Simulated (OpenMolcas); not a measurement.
# Pa³⁺ in CaF2: CASSCF levels and susceptibility, part 2 of 2

Which state of Pa³⁺ lies lowest among these ligands, how large is the field, and what χT follows?

OpenMolcas 26.06; ANO-RCC-VDZP, DKH2, active space 2 electrons in 7 orbitals (5f), orbitals: highest spin of each parity. Surroundings: its 8 nearest fluoride ions at 2.547 Å, on the cation site of CaF2 (a = 5.46294 Å). The rest of the host is ab initio model potentials to 7.6 Å and point charges beyond; the distance is set by hand, nothing relaxes, and no local charge compensation is placed. Ligand basis ANO-RCC-VDZP. The steps go on from the part before.

### Step 5. RASSI: spin-orbit coupling between the states

The input, a.inp:

```
&RASSI
NrOfJobIphs=2 21 28
1 2 3 4 5 6 7 8 9 10 11 12 13 14 15 16 17 18 19 20 21
1 2 3 4 5 6 7 8 9 10 11 12 13 14 15 16 17 18 19 20 21 22 23 24 25 26 27
28
IphNames
JOB001
JOB002
EJob
SpinOrbit
DIPRint=1.0
SOCoupling=1000.0
Subsets=2
Property=9
'ANGMOM' 1 'ANGMOM' 2 'ANGMOM' 3 'MLTPL  1' 1 'MLTPL  1' 2 'MLTPL  1' 3
'AMFI' 1 'AMFI' 2 'AMFI' 3
SOProperty=3
'ANGMOM' 1 'ANGMOM' 2 'ANGMOM' 3
```

Started as:

```
> OMP_NUM_THREADS=1 MOLCAS_MEM=2457 MOLCAS_PROJECT=a pymolcas a.inp > a.log
```

The program printed:

```text
SPIN-FREE ENERGIES:
  (Shifted by EMIN (a.u.) =     -27976.0966987523)

 SF State       Relative EMIN(au)   Rel lowest level(eV)    D:o, cm**(-1)

     1             0.0000000000        0.0000000000              0.0000
     2             0.0000000000        0.0000000000              0.0000
     3             0.0000000000        0.0000000000              0.0000
     4             0.0001821159        0.0049556250             39.9698
     5             0.0001821159        0.0049556250             39.9698
     6             0.0053720542        0.1461810419           1179.0296
     7             0.0053720542        0.1461810419           1179.0296
     8             0.0053720542        0.1461810419           1179.0296
     9             0.0087006624        0.2367570859           1909.5747
    10             0.0087006624        0.2367570859           1909.5747
    11             0.0087006624        0.2367570859           1909.5747
    12             0.0157482751        0.4285323973           3456.3469
    22             0.0204540173        0.5565821638           4489.1379
    23             0.0204540173        0.5565821638           4489.1379
    24             0.0253539389        0.6899158229           5564.5464
    25             0.0253539389        0.6899158229           5564.5464
    26             0.0253539389        0.6899158229           5564.5464
    27             0.0268111149        0.7295676022           5884.3596
    28             0.0268111149        0.7295676022           5884.3596
    29             0.0268111149        0.7295676022           5884.3596
    13             0.0270289788        0.7354959808           5932.1751
    14             0.0270289788        0.7354959808           5932.1751
    15             0.0270289788        0.7354959808           5932.1751
    16             0.0300187753        0.8168524904           6588.3597
    17             0.0300187753        0.8168524904           6588.3597
    18             0.0300187753        0.8168524904           6588.3597
    30             0.0338312547        0.9205953399           7425.1022
    31             0.0635010455        1.7279514772          13936.8686
    32             0.0635010455        1.7279514772          13936.8686
    33             0.0676103717        1.8397719394          14838.7614
    34             0.0676103717        1.8397719394          14838.7614
    35             0.0676103717        1.8397719394          14838.7614
    36             0.0769580003        2.0941338711          16890.3287
    37             0.0773996295        2.1061512129          16987.2551
    38             0.0773996295        2.1061512129          16987.2551
    39             0.0773996295        2.1061512129          16987.2551
    40             0.0775973385        2.1115311500          17030.6473
    41             0.0775973385        2.1115311500          17030.6473
    21             0.0911108436        2.4792523557          19996.5188
    19             0.0911108436        2.4792523557          19996.5188
Eigenvalues of complex Hamiltonian:
   -----------------------------------
  (Shifted by EMIN (a.u.) =     -27976.0966987523)

 SO State       Relative EMIN(au)   Rel lowest level(eV)    D:o, cm**(-1)

     1            -0.0240829259        0.0000000000              0.0000
     2            -0.0240829259        0.0000000000              0.0000
     3            -0.0240829259        0.0000000001              0.0000
     4            -0.0192784022        0.1307377510           1054.4711
     5            -0.0192143249        0.1324813816           1068.5344
     6            -0.0192143250        0.1324813807           1068.5344
     7            -0.0192143250        0.1324813803           1068.5344
     8            -0.0189369501        0.1400291359           1129.4111
     9            -0.0189369501        0.1400291356           1129.4111
    10            -0.0025354268        0.5863373208           4729.1294
    11            -0.0025354268        0.5863373204           4729.1294
    12            -0.0012727921        0.6206953604           5006.2457
    13            -0.0012727921        0.6206953602           5006.2457
    14            -0.0012727921        0.6206953612           5006.2457
    15            -0.0010204779        0.6275611796           5061.6223
    16            -0.0010204779        0.6275611798           5061.6223
    17            -0.0010204779        0.6275611795           5061.6223
    18             0.0022482920        0.7165089391           5779.0343
    19             0.0022482920        0.7165089398           5779.0343
    20             0.0022482920        0.7165089395           5779.0343
    21             0.0064378345        0.8305121989           6698.5326
    22             0.0064378345        0.8305121984           6698.5326
    23             0.0064378345        0.8305121990           6698.5326
    24             0.0075862655        0.8617626001           6950.5841
    25             0.0075862656        0.8617626005           6950.5841
    26             0.0149653213        1.0625569357           8570.0997
    27             0.0149653213        1.0625569356           8570.0997
    28             0.0149653213        1.0625569354           8570.0996
    29             0.0151417369        1.0673574503           8608.8184
    30             0.0159477126        1.0892891659           8785.7096
    31             0.0159477126        1.0892891655           8785.7096
    32             0.0159477126        1.0892891657           8785.7096
    33             0.0160088321        1.0909523133           8799.1238
    34             0.0160088321        1.0909523129           8799.1238
    35             0.0160088321        1.0909523127           8799.1238
    36             0.0164177607        1.1020798250           8888.8733
    37             0.0164177607        1.1020798253           8888.8733
    38             0.0174371800        1.1298196395           9112.6099
    39             0.0225886978        1.2699995790          10243.2374
    40             0.0225886978        1.2699995795          10243.2374
    41             0.0225886978        1.2699995794          10243.2374
Weights of the five most important spin-orbit-free states for each spin-orbit state.

 SO State  Total energy (au)           Spin-free states, spin, and weights
 -------------------------------------------------------------------------------------------------------
    1        -0.024083       5 1.0  0.2608    3 1.0  0.2220    1 1.0  0.2119    4 1.0  0.1037    2 1.0  0.0790
    2        -0.024083       2 1.0  0.3033    4 1.0  0.1848    5 1.0  0.1798    3 1.0  0.1363    1 1.0  0.0732
    3        -0.024083       4 1.0  0.2584    1 1.0  0.2278    3 1.0  0.1545    2 1.0  0.1306    5 1.0  0.1062
    4        -0.019278       6 1.0  0.1951    8 1.0  0.1951    7 1.0  0.1951    2 1.0  0.1063    3 1.0  0.1063
    5        -0.019214       4 1.0  0.1552    8 1.0  0.1128   11 1.0  0.0953    3 1.0  0.0940    2 1.0  0.0936
    6        -0.019214       5 1.0  0.1746    6 1.0  0.1327    7 1.0  0.0960    1 1.0  0.0939   10 1.0  0.0891
    7        -0.019214       4 1.0  0.1419    8 1.0  0.1159    5 1.0  0.1031    1 1.0  0.0937    7 1.0  0.0909
    8        -0.018937      10 1.0  0.2103    7 1.0  0.1695   11 1.0  0.1429    2 1.0  0.0894    8 1.0  0.0845
    9        -0.018937       9 1.0  0.2204    6 1.0  0.1638   11 1.0  0.1227    8 1.0  0.0959    1 1.0  0.0787
   10        -0.002535       1 1.0  0.3322    2 1.0  0.2173    3 1.0  0.1437   11 1.0  0.1224    9 1.0  0.0861
   11        -0.002535       3 1.0  0.3185    2 1.0  0.2448   10 1.0  0.1335    1 1.0  0.1299    9 1.0  0.0639
   12        -0.001273      10 1.0  0.1765   12 1.0  0.1507    6 1.0  0.1451    9 1.0  0.1432    7 1.0  0.1427
```

These steps took 39 s in all on 1 thread of Arm Neoverse V2, shared host.

Spin-free states, with their symmetry labels:

```csv
state,degeneracy,E (cm-1),free-ion L (%)
3T1,3,0,H (100)
3E,2,40,H (100)
3T1,3,1179,H (91)
3T2,3,1910,H (75)
3A2,1,3456,F (100)
1E,2,4489,G (99)
1T2,3,5565,G (99)
1T1,3,5884,G (96)
3T1,3,5932,F (90)
3T2,3,6588,F (75)
1A1,1,7425,G (89)
1E,2,13937,D (97)
1T2,3,14839,D (72)
1A2,1,16890,I (100)
1T2,3,16987,I (99)
1E,2,17031,I (98)
3T1,3,19997,P (98)
1T1,3,20119,I (96)
1T2,3,20918,I (73)
1A1,1,21118,I (88)
1A1,1,43873,S (98)
```

With spin-orbit coupling:

```
E (cm-1)  Degeneracy  Label  2S+1     J  abs mJ (%)
     0.0           3     T2     3  4.01      3 (58)
    1054           1     A1     3  4.03      0 (58)
    1069           3     T1     3  4.05      1 (55)
    1129           2      E     3  3.96      2 (50)
    4729           2      E     3  4.60      2 (50)
    5006           3     T2     3  3.60      1 (50)
    5062           3     T1     3  4.94      3 (45)
    5779           3     T1     3  4.97      5 (31)
    6699           3     T2     3  4.14      1 (38)
    6951           2      E     3  2.89      2 (50)
    8570           3     T2     3  4.58      3 (36)
    8609           1     A2     3  3.97      2 (92)
    8786           3     T2     3  4.69      1 (32)
    8799           3     T1     3  5.01      1 (31)
    8889           2      E     3  4.54      2 (41)
    9113           1     A1     3  5.73      4 (80)
   10243           3     T2     3  4.65      2 (33)
   10379           3     T1     3  4.61      1 (42)
   10429           1     A1     3  4.38      0 (51)
   10751           3     T1     3  3.83      3 (38)
   10976           2      E     3  5.37      0 (35)
   11748           3     T2     3  5.32      1 (33)
   13009           1     A2     3  5.36      2 (77)
   15051           3     T2     3  4.14      3 (53)
```

Powder χT (cm³ K/mol): 0.96 at 2 K, 0.97 at 5 K, 0.97 at 10 K, 0.98 at 20 K, 1.00 at 50 K, 1.03 at 100 K, 1.06 at 150 K, 1.09 at 200 K, 1.12 at 250 K, 1.16 at 300 K.

The orbitals of the open shell are 97 to 99 % metal; the Mulliken charge of the metal is +2.03 e.

Stevens parameters of the J = 4 multiplet, 1129 cm⁻¹ wide (cm⁻¹): B40 = 4.016e-01, B44 = 2.051e+00, B60 = 3.553e-03, B64 = -7.715e-02.

### Step 6. What came out

The summary covers parts 1 to 2.

| quantity | value |
| --- | --- |
| method | CASSCF |
| spin-free ground state | 3T1, 3-fold in its orbital part |
| first state of the same spin within the active space | 3E at 40 cm⁻¹ |
| lowest level | 3-fold T2 |
| next level | 1054.5 cm⁻¹ |
| χT at 300 K | 1.16 cm³ K/mol |
| effective moment at 300 K | 3.04 μB |

In words: The spin-free ground state (3T1) comes to 100 % from free-ion H terms and keeps the highest spin of the shell. The singlets rest on orbitals optimised for another spin in at least one step, which raises them against the optimised states. 
